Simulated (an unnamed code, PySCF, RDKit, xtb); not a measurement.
# CHBrSi2: from the formula to a structure

Given the formula CHBrSi2 and nothing else, which arrangement of the atoms is the most stable in the gas at 298.15 K, and what are its properties?

Plan: many cheap relaxations first (GFN2-xTB), then density-functional screening, relaxation at B3LYP-D3(BJ)/6-311G**, vibrations and a final energy. The numbers are computed, not measured.

4 further runs of the same task are left out: 4 set aside as unsound or not needed.

## (1) Possible bonding patterns

A program enumerates the bonding patterns with one Lewis structure each (two rings at most, one unusual centre or charged pair), with their diastereomers. O–O, O–halogen and N–halogen bonds and N–N–N chains are not drawn. That gives 13 candidates.

```tsv
label	SMILES	spin
c059	[Si]=[Si]=CBr	triplet
c119	[SiH][Si]#CBr	triplet
c214	C#[Si][Si]Br	triplet
c274	[Si]=C=[SiH]Br	triplet
c596	[Si]=[Si]=CBr	singlet
c667	[SiH][Si]#CBr	singlet
c684	Br[Si]1=[Si]=C1	singlet
c759	[C+]#[Si-]=[SiH]Br	singlet
c790	BrC1=[Si]=[SiH]1	singlet
c857	[Si]=C=[SiH]Br	singlet
c894	[SiH]C#[Si]Br	singlet
c948	C#[Si][Si]Br	singlet
c959	[SiH]C#[Si]Br	triplet
```

Candidates are built by distance geometry, with a force field where one applies, in up to four conformers (letters a to d). 15 starts with atoms placed at random are added, to find patterns that the rules miss.

## (2) Cheap relaxation of all starts

All 28 starts are relaxed the same way. One of them, c074 (atoms placed at random), in full:

The input, start.xyz:

```xyz
5
c074
C      0.387890     0.876230     1.506990
Br    -1.380750     0.175130     0.897540
Si     0.449490    -0.362380     0.246080
Si     0.416310     1.770440    -0.453280
H      0.765140    -1.002190    -0.793590
```

Launch:

```sh
$ xtb start.xyz --gfn 2 --opt
```

Output, shortened:

```text
* xtb version 6.7.1
[...]
          :  # basis functions                  35          :
[...]
          :  # electrons                        20          :
[...]
          :  Hamiltonian                  GFN2-xTB          :
[...]
          :  net charge                          0          :
          :  unpaired electrons                  0          :
[...]
   *** convergence criteria satisfied after 17 iterations ***
[...]
   *** GEOMETRY OPTIMIZATION CONVERGED AFTER 24 ITERATIONS ***
[...]
   *** convergence criteria satisfied after 3 iterations ***
[...]
         ::                     SUMMARY                     ::
         :::::::::::::::::::::::::::::::::::::::::::::::::::::
         :: total energy             -10.049734668943 Eh    ::
         :: gradient norm              0.000602594816 Eh/a0 ::
         :: HOMO-LUMO gap              2.184735467816 eV    ::
         ::.................................................::
         :: SCC energy               -10.109753156939 Eh    ::
         :: -> isotropic ES            0.018609803656 Eh    ::
         :: -> anisotropic ES         -0.004572941430 Eh    ::
         :: -> anisotropic XC         -0.011112915069 Eh    ::
         :: -> dispersion             -0.004911272261 Eh    ::
         :: repulsion energy           0.060018487996 Eh    ::
         :: add. restraining           0.000000000000 Eh    ::
         :: total charge              -0.000000000000 e     ::
         :::::::::::::::::::::::::::::::::::::::::::::::::::::
[...]
        10        2.0000           -0.3093459              -8.4177 (HOMO)
        11                         -0.2290584              -6.2330 (LUMO)
[...]
     #   Z          covCN         q      C6AA      α(0)
     1   6 C        2.679    -0.203    33.352     9.450
     2  35 Br       0.928    -0.299   193.381    22.421
     3  14 Si       2.754     0.256   185.802    29.933
     4  14 Si       1.832     0.296   189.081    29.222
     5   1 H        0.916    -0.050     4.094     3.165
[...]
     #   Z sym  total        # sym  WBO       # sym  WBO       # sym  WBO
 ---------------------------------------------------------------------------
     1   6 C    3.776 --     4 Si   1.419     3 Si   1.379     2 Br   0.947
     2  35 Br   1.126 --     1 C    0.947
     3  14 Si   3.520 --     1 C    1.379     4 Si   1.179     5 H    0.871
     4  14 Si   2.782 --     1 C    1.419     3 Si   1.179
     5   1 H    0.998 --     3 Si   0.871
 ---------------------------------------------------------------------------
[...]
molecular dipole:
                 x           y           z       tot (Debye)
 q only:        1.909       0.831      -1.378
   full:        1.495       0.294      -1.120       4.806
molecular quadrupole (traceless):
[...]
          | TOTAL ENERGY              -10.049734668943 Eh   |
          | GRADIENT NORM               0.000602594816 Eh/α |
          | HOMO-LUMO GAP               2.184735467816 eV   |
           -------------------------------------------------
[...]
```

## (3) The minima found


```tsv
label	start	SMILES after	spin	energy (kcal/mol)	note
c859	random and drawn	[Si][CH][Si][Br] ‡	singlet	0.0	
c742	random	[Si]=C=[SiH]Br	singlet	3.9	
c857a	drawn and random	[Si]=C=[SiH]Br	singlet	4.1	
c894a	drawn	[SiH][C][Si][Br] ‡	singlet	22.4	
c948a	drawn and random	C#[Si][Si]Br	singlet	24.1	
c552	random	[Br].[Si][CH][Si] ‡	singlet	33.0	fell apart
c454	random	[Br][C]1[Si][SiH]1 ‡	singlet	35.3	
c236	random and drawn	[Si]=[Si]=CBr	singlet	37.4	
c131	random and drawn	[Si][C]([SiH])[Br] ‡	singlet	44.3	
c214a	drawn	C#[Si][Si]Br	triplet	45.1	
c759a	drawn	[C][Si][SiH][Br] ‡	singlet	49.6	
c959a	drawn	[SiH]C#[Si]Br	triplet	52.2	
c274a	drawn	[Si]=C=[SiH]Br	triplet	53.8	
c059a	drawn	[Br][CH]1[Si][Si]1 ‡	triplet	54.8	bonds changed
c667a	drawn	[SiH][Si]#CBr	singlet	54.9	
c119a	drawn	[SiH][Si]#CBr	triplet	74.0
```

‡ marks the bonded skeleton alone, with all bonds drawn single: no Lewis structure was assigned that passes a check against the bond lengths.

GFN2-xTB has no spin polarisation, so it can't rank spin states and is rough for open shells.

## (4) Screening with a density functional

A choice of the minima (the low ones first, few conformers of a pattern, up to a cap) and the lowest that fell apart get a single point at r2SCAN-D4/def2-SVP on the tight-binding geometry, and one at HF/STO-3G for comparison. The lowest singlets are also tried as triplets at the same geometry (label ending in t). The first, c859:

The input, input.yaml:

```yaml
crystal:
  periodic: [false, false, false]
  atoms:
    - {symbol: C, position_ang: [-0.688388, 0.040544, 1.223168]}
    - {symbol: Br, position_ang: [-0.460010, -0.174482, -1.947150]}
    - {symbol: Si, position_ang: [-0.089210, -1.582083, 0.753325]}
    - {symbol: Si, position_ang: [-1.071578, 1.299626, -0.068820]}
    - {symbol: H, position_ang: [-0.836623, 0.321635, 2.261947]}
basis:
  gaussian:
    orbitals: def2-SVP
hamiltonian:
  xc: r2scan
  dispersion: d4
scf:
  lower_state_search: "off"
```

Launch:

```sh
$ dft run input.yaml --threads 2 --pin off --max-ram 4350MiB --events-out events.jsonl --progress --plain --runs-dir runs
```

Output, shortened:

```text
Warning: RAYON_NUM_THREADS=2 ignored (pool sized by the plan → 2); use --threads N
Functional definition: r2SCAN
  name "r2SCAN"
[...]
953 factors; their error is unknown
[...]
mean field -86836.72576599 eV, -3191.1908118532 hartree, gradient 7.6e-6 eV, S^2 0.000000; 0 other end points of the search recorded, 0 dependent functions left out
reference -86836.72577447 eV, -3191.1908121652 hartree; 35, 35 occupied and 52, 52 virtual orbitals, 953 factors
Total energy: -86836.76955105 eV, -3191.1924209248 hartree
Checks for a lower state left out: stability, starts, cluster_reference, orbital_swaps, neighbouring_geometries, increment
```

Wall time 2.7 s (2 threads of Intel Xeon at 2.50GHz (Skylake/Cascade Lake), shared host).

Relative energies in kcal/mol, each column from its lowest structure that stays in one piece:

```tsv
label	SMILES	spin	GFN2-xTB	HF/STO-3G	r2SCAN-D4/def2-SVP
c859	[Si][CH][Si][Br] ‡	singlet	0.0	0.0	0.0
c857a	[Si]=C=[SiH]Br	singlet	4.1	53.1	15.1
c742	[Si]=C=[SiH]Br	singlet	3.9	55.0	16.0
c859t	[Si][CH][Si][Br] ‡	triplet	–	–	35.5
c894a	[SiH][C][Si][Br] ‡	singlet	22.4	83.0	47.9
c857at	[Si]=C=[SiH]Br	triplet	–	–	56.2
c948a	C#[Si][Si]Br	singlet	24.1	90.8	56.9
c552	[Br].[Si][CH][Si] ‡	singlet	33.0	97.7	59.3
c214a	C#[Si][Si]Br	triplet	45.1	68.2	73.1
```

‡ marks the bonded skeleton alone, with all bonds drawn single: no Lewis structure was assigned that passes a check against the bond lengths.

## (5) Relaxing the best candidates

3 candidates are relaxed at B3LYP-D3(BJ)/6-311G** (chosen among the lowest in one piece). The first, c859:

input.yaml: that of step 4 with these lines changed.

```diff
@@ -9,8 +9,5 @@
 basis:
-  gaussian:
-    orbitals: def2-SVP
-hamiltonian:
-  xc: r2scan
-  dispersion: d4
-scf:
-  lower_state_search: "off"
+  gaussian: {orbitals: 6-311G_st__st_-spherical.json}
+hamiltonian: {xc: {name: B3LYP}, dispersion: d3bj}
+scf: {lower_state_search: "off"}
+relax: {f_tol: 0.003}
```

The basis set 6-311G** is read from a file made from the Basis Set Exchange's data (not shown).

Launch:

```sh
$ dft run input.yaml --threads 2 --pin off --max-ram 4350MiB --events-out events.jsonl --progress --plain --runs-dir runs
```

Output, shortened:

```text
Warning: RAYON_NUM_THREADS=2 ignored (pool sized by the plan → 2); use --threads N
[...]
Functional definition: B3LYP
  name "B3LYP"
[...]
1044 factors; integrals over basis functions are off by at most 3.1e-4 eV
[...]
mean field -86854.78875473 eV, -3191.8546144461 hartree, gradient 1.8e-6 eV, S^2 0.000000; 0 other end points of the search recorded, 0 dependent functions left out
[...]
reference -86854.78898448 eV, -3191.8546228893 hartree; 35, 35 occupied and 85, 85 virtual orbitals, 1044 factors
relax step   1: F+E_penalty+E_count = -86855.20264986 eV  Δ(F+E_penalty+E_count) = +0.000e0 eV  max|allowed force component| = 1.380e0 eV/Å  Δτ_max = 0.0000 Å  (18 SCF iters, accepted)
[...]
relax step   6: F+E_penalty+E_count = -86855.37626246 eV  Δ(F+E_penalty+E_count) = -9.773e-3 eV  max|allowed force component| = 2.186e-2 eV/Å  Δτ_max = 0.0505 Å  (20 SCF iters, accepted)
[...]
relax step   7: F+E_penalty+E_count = -86855.37631802 eV  Δ(F+E_penalty+E_count) = -5.556e-5 eV  max|allowed force component| = 2.280e-3 eV/Å  Δτ_max = 0.0110 Å  (16 SCF iters, accepted)
Total energy: -86855.37654413 eV, -3191.8762153082 hartree
Atom 0 at    -0.760557     0.084379     1.226539 Å, force    -0.001070    -0.000311    -0.000296 eV/Å
Atom 1 at    -0.460085    -0.395100    -1.842459 Å, force     0.000239    -0.000515    -0.002280 eV/Å
Atom 2 at    -0.058819    -1.392576     0.532249 Å, force     0.000214     0.000217     0.000428 eV/Å
Atom 3 at    -1.003550     1.356128     0.010159 Å, force     0.000208     0.000233     0.000660 eV/Å
Atom 4 at    -0.862798     0.252408     2.295981 Å, force     0.000409     0.000377     0.001488 eV/Å
Dipole moment:    -0.025477     0.065168     0.389589 e Å
Checks for a lower state left out: stability, starts, cluster_reference, orbital_swaps, neighbouring_geometries, increment
```

Wall time 35 s (2 threads of Intel Xeon at 2.50GHz (Skylake/Cascade Lake), shared host).

Energy change by step (eV): 0.0000, -0.1266, -0.1560, -0.0491, -0.1638, -0.1736, -0.1737.

After the run. Bond lengths: C1–Si3 1.776 Å, Br2–Si3 2.607 Å, C1–Si4 1.777 Å, Br2–Si4 2.607 Å, C1–H5 1.087 Å. Angles: C1–Si3–Br2 88.7°, Si3–C1–Si4 112.4°, Si3–Br2–Si4 69.0°, C1–Si4–Br2 88.7°, Si3–C1–H5 123.4°, Si4–C1–H5 123.4°.

## (6) Ranking at B3LYP-D3(BJ)/6-311G**

```tsv
label	spin	r2SCAN-D4/def2-SVP (kcal/mol)	B3LYP-D3(BJ)/6-311G**, relaxed (kcal/mol)	time	note
c859	singlet	0.0	0.0	35 s	rearranged to [CH]1[Si][Br][Si]1 ‡
c742	singlet	16.0	18.3	45 s	same minimum as c857a
c857a	singlet	15.1	18.3	44 s
```

‡ marks the bonded skeleton alone, with all bonds drawn single: no Lewis structure was assigned that passes a check against the bond lengths.

c859: Bond lengths: C1–Si3 1.776 Å, Br2–Si3 2.607 Å, C1–Si4 1.777 Å, Br2–Si4 2.607 Å, C1–H5 1.087 Å. Angles: C1–Si3–Br2 88.7°, Si3–C1–Si4 112.4°, Si3–Br2–Si4 69.0°, C1–Si4–Br2 88.7°, Si3–C1–H5 123.4°, Si4–C1–H5 123.4°.

c742: Bond lengths: C1–Si3 1.683 Å, Br2–Si3 2.223 Å, C1–Si4 1.678 Å, Si3–H5 1.474 Å. Angles: C1–Si3–Br2 125.4°, Si3–C1–Si4 179.3°, C1–Si3–H5 128.1°, Br2–Si3–H5 106.4°.

c857a: Bond lengths: C1–Si3 1.678 Å, C1–Si4 1.683 Å, Br2–Si4 2.223 Å, Si4–H5 1.474 Å. Angles: Si3–C1–Si4 179.3°, C1–Si4–Br2 125.4°, C1–Si4–H5 128.1°, Br2–Si4–H5 106.5°.

## (7) Are they minima? Harmonic frequencies

The lowest few in one piece go on as finalists. Harmonic vibrations at B3LYP-D3(BJ)/6-311G** test each finalist and give the zero-point energy and the thermal terms. The first, c859:

The input, input.yaml:

```yaml
crystal:
  periodic: [false, false, false]
  atoms:
    - {symbol: C, position_ang: [-0.760557, 0.084379, 1.226539]}
    - {symbol: Br, position_ang: [-0.460085, -0.395100, -1.842459]}
    - {symbol: Si, position_ang: [-0.058819, -1.392576, 0.532249]}
    - {symbol: Si, position_ang: [-1.003550, 1.356128, 0.010159]}
    - {symbol: H, position_ang: [-0.862798, 0.252408, 2.295981]}
basis:
  gaussian:
    orbitals: 6-311G_st__st_-spherical.json
scf:
  lower_state_search: off
hamiltonian:
  xc: {name: B3LYP}
  dispersion: d3bj
phonons: {}
```

The basis set 6-311G** is read from a file made from the Basis Set Exchange's data (not shown).

Launch:

```sh
$ dft run input.yaml --threads 2 --pin off --max-ram 4350MiB --events-out events.jsonl --progress --plain --runs-dir runs
```

Output, shortened:

```text
Warning: RAYON_NUM_THREADS=2 ignored (pool sized by the plan → 2); use --threads N
Functional definition: B3LYP
  name "B3LYP"
[...]
1041 factors; integrals over basis functions are off by at most 3.4e-4 eV
[...]
mean field -86854.96104986 eV, -3191.8609461751 hartree, gradient 3.6e-6 eV, S^2 0.000000; 0 other end points of the search recorded, 0 dependent functions left out
[...]
reference -86854.96127199 eV, -3191.8609543385 hartree; 35, 35 occupied and 85, 85 virtual orbitals, 1041 factors
[...]
1041 factors; integrals over basis functions are off by at most 3.4e-4 eV
mean field -86854.96102130 eV, -3191.8609451257 hartree, gradient 2.8e-6 eV, S^2 0.000000; 0 other end points of the search recorded, 0 dependent functions left out
[...]
reference -86854.96124342 eV, -3191.8609532884 hartree; 35, 35 occupied and 85, 85 virtual orbitals, 1041 factors
[...]
reference -86854.96113757 eV, -3191.8609493987 hartree; 35, 35 occupied and 85, 85 virtual orbitals, 1041 factors
Total energy: -86855.37654255 eV, -3191.8762152501 hartree
Atom 0 at    -0.760557     0.084379     1.226539 Å, force    -0.001087    -0.000290    -0.000374 eV/Å
Atom 1 at    -0.460085    -0.395100    -1.842459 Å, force     0.000225    -0.000489    -0.002232 eV/Å
Atom 2 at    -0.058819    -1.392576     0.532249 Å, force     0.000231     0.000191     0.000442 eV/Å
Atom 3 at    -1.003550     1.356128     0.010159 Å, force     0.000219     0.000207     0.000669 eV/Å
Atom 4 at    -0.862798     0.252408     2.295981 Å, force     0.000413     0.000380     0.001496 eV/Å
Dipole moment:    -0.025476     0.065169     0.389587 e Å
Vibrations: 52.01 135.59 212.95 331.05 686.65 778.84 826.46 1003.14 3150.98 cm⁻¹, zero-point energy 0.444959 eV
Checks for a lower state left out: stability, starts, cluster_reference, orbital_swaps, neighbouring_geometries, increment
```

It took 2.3 min on 2 threads of Intel Xeon at 2.50GHz (Skylake/Cascade Lake), shared host.

## (8) Zero-point energy and free-energy terms

At 298.15 K and 1 atm, ideal gas, rigid rotor and harmonic oscillator:

```tsv
label	SMILES	spin	point group	lowest mode (cm⁻¹)	zero-point (kcal/mol)	G − E (kcal/mol)
c859	[CH]1[Si][Br][Si]1 ‡	singlet	Cs	52	10.3	-9.5
c857a	[Si]=C=[SiH]Br	singlet	Cs	64	9.2	-10.8
```

‡ marks the bonded skeleton alone, with all bonds drawn single: no Lewis structure was assigned that passes a check against the bond lengths.

## (9) The final energy

Single points at CCSD(T)/def2-TZVP on the refined geometries decide the order.

c859, CCSD(T)/def2-TZVP:

input.yaml: that of step 7 with these lines changed.

```diff
@@ -10,8 +10,6 @@
   gaussian:
-    orbitals: 6-311G_st__st_-spherical.json
-scf:
-  lower_state_search: off
-hamiltonian:
-  xc: {name: B3LYP}
-  dispersion: d3bj
-phonons: {}
+    orbitals: def2-TZVP
+total_charge: 0
+correlation:
+  method: ccsd_t
+  frozen_orbitals: {C: 1, Si: 5, Br: 9, H: 0}
```

Launch:

```sh
$ dft run input.yaml --threads 2 --pin off --max-ram 4350MiB --events-out events.jsonl --progress --plain --runs-dir runs
```

Output, shortened:

```text
Warning: RAYON_NUM_THREADS=2 ignored (pool sized by the plan → 2); use --threads N
Functional definition: HF
  name "HF"
[...]
1022 factors; integrals over basis functions are off by at most 1.3e-3 eV
[...]
mean field -86769.53295044 eV, -3188.7215214270 hartree, gradient 3.1e-6 eV, S^2 0.000000; 0 other end points of the search recorded, 0 dependent functions left out
20 core orbitals not correlated: weight in the atoms' cores, before any rotation towards them, 1.000 or more for the frozen orbitals, at most 0.000 for the correlated occupied ones
reference -86769.53295044 eV, -3188.7215214270 hartree; 15, 15 occupied and 124, 124 virtual orbitals, 1022 factors
second order -16.91265026 eV of doubles, -0.00000000 eV of singles
cycle   1  -17.08543644 eV  change   -1.7e-1 eV  update   1.1e-1
[...]
cycle  12  -17.68068426 eV  change    3.8e-6 eV  update   1.3e-5
perturbative correction -0.90927181 eV, -0.0334151226 hartree
Total energy: -86788.12290651 eV, -3189.4046897117 hartree
```

It took 56 s on 2 threads of Intel Xeon at 2.50GHz (Skylake/Cascade Lake), shared host; peak memory 1.1 GiB.

## (10) c857a at CCSD(T)/def2-TZVP

The input, input.yaml:

```yaml
basis:
  gaussian:
    orbitals: def2-TZVP
crystal:
  periodic: [false, false, false]
  atoms:
    - {symbol: C, position_ang: [1.014664, 1.005834, 0.141237]}
    - {symbol: Br, position_ang: [2.772986, -1.530940, 1.750044]}
    - {symbol: Si, position_ang: [-0.356958, 1.966213, 0.031924]}
    - {symbol: Si, position_ang: [2.395639, 0.047753, 0.230944]}
    - {symbol: H, position_ang: [3.577874, 0.071145, -0.649400]}
correlation:
  method: ccsd_t
  frozen_orbitals: {C: 1, Si: 5, Br: 9, H: 0}
```

Launch:

```sh
$ dft run input.yaml --threads 2 --pin off --max-ram 4350MiB --events-out events.jsonl --progress --plain --runs-dir runs
```

Output, shortened:

```text
Warning: RAYON_NUM_THREADS=2 ignored (pool sized by the plan → 2); use --threads N
Functional definition: HF
  name "HF"
[...]
1013 factors; integrals over basis functions are off by at most 1.2e-3 eV
[...]
mean field -86768.81652418 eV, -3188.6951932473 hartree, gradient 6.3e-6 eV, S^2 0.000000; 0 other end points of the search recorded, 0 dependent functions left out
20 core orbitals not correlated: weight in the atoms' cores, before any rotation towards them, 1.000 or more for the frozen orbitals, at most 0.000 for the correlated occupied ones
reference -86768.81652418 eV, -3188.6951932473 hartree; 15, 15 occupied and 124, 124 virtual orbitals, 1013 factors
second order -17.04750674 eV of doubles, -0.00000000 eV of singles
cycle   1  -17.01143757 eV  change    3.6e-2 eV  update   1.2e-1
[...]
cycle  11  -17.64247831 eV  change   -1.7e-6 eV  update   2.4e-5
perturbative correction -0.95528010 eV, -0.0351058963 hartree
Total energy: -86787.41428259 eV, -3189.3786482628 hartree
```

Run time: 54 s. Hardware: 2 threads of Intel Xeon at 2.50GHz (Skylake/Cascade Lake), shared host; peak memory 1.1 GiB.

## (11) The ranking

Energies in kcal/mol from c859; G adds the thermal terms to the CCSD(T)/def2-TZVP energy.

```tsv
label	SMILES	spin	B3LYP-D3(BJ)/6-311G**	HF/def2-TZVP	MP2/def2-TZVP	CCSD(T)/def2-TZVP	G	share at equilibrium	T1
c859	[CH]1[Si][Br][Si]1 ‡	singlet	0.0	0.0	0.0	0.0	0.0	100.0 %	0.013
c857a	[Si]=C=[SiH]Br	singlet	18.3	16.5	13.4	16.3	15.1	< 0.1 %	0.014
```

‡ marks the bonded skeleton alone, with all bonds drawn single: no Lewis structure was assigned that passes a check against the bond lengths.

Lowest found: c859, `[CH]1[Si][Br][Si]1` ‡, a singlet of point group Cs. Bond lengths: C1–Si3 1.776 Å, Br2–Si3 2.607 Å, C1–Si4 1.777 Å, Br2–Si4 2.607 Å, C1–H5 1.087 Å. Angles: C1–Si3–Br2 88.7°, Si3–C1–Si4 112.4°, Si3–Br2–Si4 69.0°, C1–Si4–Br2 88.7°, Si3–C1–H5 123.4°, Si4–C1–H5 123.4°.

```xyz
5

C    -0.7606    0.0844    1.2265
Br   -0.4601   -0.3951   -1.8425
Si   -0.0588   -1.3926    0.5322
Si   -1.0035    1.3561    0.0102
H    -0.8628    0.2524    2.2960
```

‡ marks the bonded skeleton alone, with all bonds drawn single: no Lewis structure was assigned that passes a check against the bond lengths.

## (12) Density, orbitals and dipole (PBE0/def2-TZVPD)

The input, input.yaml:

```yaml
crystal:
  periodic: [false, false, false]
  atoms:
    - symbol: C
      position_ang: [-0.760557, 0.084379, 1.226539]
    - symbol: Br
      position_ang: [-0.460085, -0.395100, -1.842459]
    - symbol: Si
      position_ang: [-0.058819, -1.392576, 0.532249]
    - symbol: Si
      position_ang: [-1.003550, 1.356128, 0.010159]
    - symbol: H
      position_ang: [-0.862798, 0.252408, 2.295981]
basis:
  gaussian: {orbitals: def2-TZVPD}
output: {forces: true, orbitals: {seedname: orbitals}}
hamiltonian: {xc: {name: PBE0}}
```

Launch:

```sh
$ dft run input.yaml --threads 2 --pin off --max-ram 4350MiB --events-out events.jsonl --progress --plain --runs-dir runs
```

Output, shortened:

```text
Warning: RAYON_NUM_THREADS=2 ignored (pool sized by the plan → 2); use --threads N
Functional definition: PBE0
  name "PBE0"
[...]
1289 factors; their error is unknown
[...]
mean field -86838.46439161 eV, -3191.2547051664 hartree, gradient 1.8e-5 eV, S^2 0.000000; 0 other end points of the search recorded, 0 dependent functions left out
[...]
reference -86838.46442566 eV, -3191.2547064178 hartree; 35, 35 occupied and 154, 154 virtual orbitals, 1289 factors
Total energy: -86838.46442566 eV, -3191.2547064178 hartree
Atom 0 at    -0.760557     0.084379     1.226539 Å, force     0.016790    -0.012463    -0.096701 eV/Å
Atom 1 at    -0.460085    -0.395100    -1.842459 Å, force    -0.007330     0.082919     0.450528 eV/Å
Atom 2 at    -0.058819    -1.392576     0.532249 Å, force    -0.201900     0.524872    -0.297364 eV/Å
Atom 3 at    -1.003550     1.356128     0.010159 Å, force     0.185631    -0.602676    -0.083025 eV/Å
Atom 4 at    -0.862798     0.252408     2.295981 Å, force     0.006810     0.007348     0.026562 eV/Å
Dipole moment:    -0.027837     0.051753     0.323228 e Å
```

Run time: 12 s. Hardware: 2 threads of Intel Xeon at 2.50GHz (Skylake/Cascade Lake), shared host; peak memory 0.57 GiB.

(Part 1 of 2 ends here.)
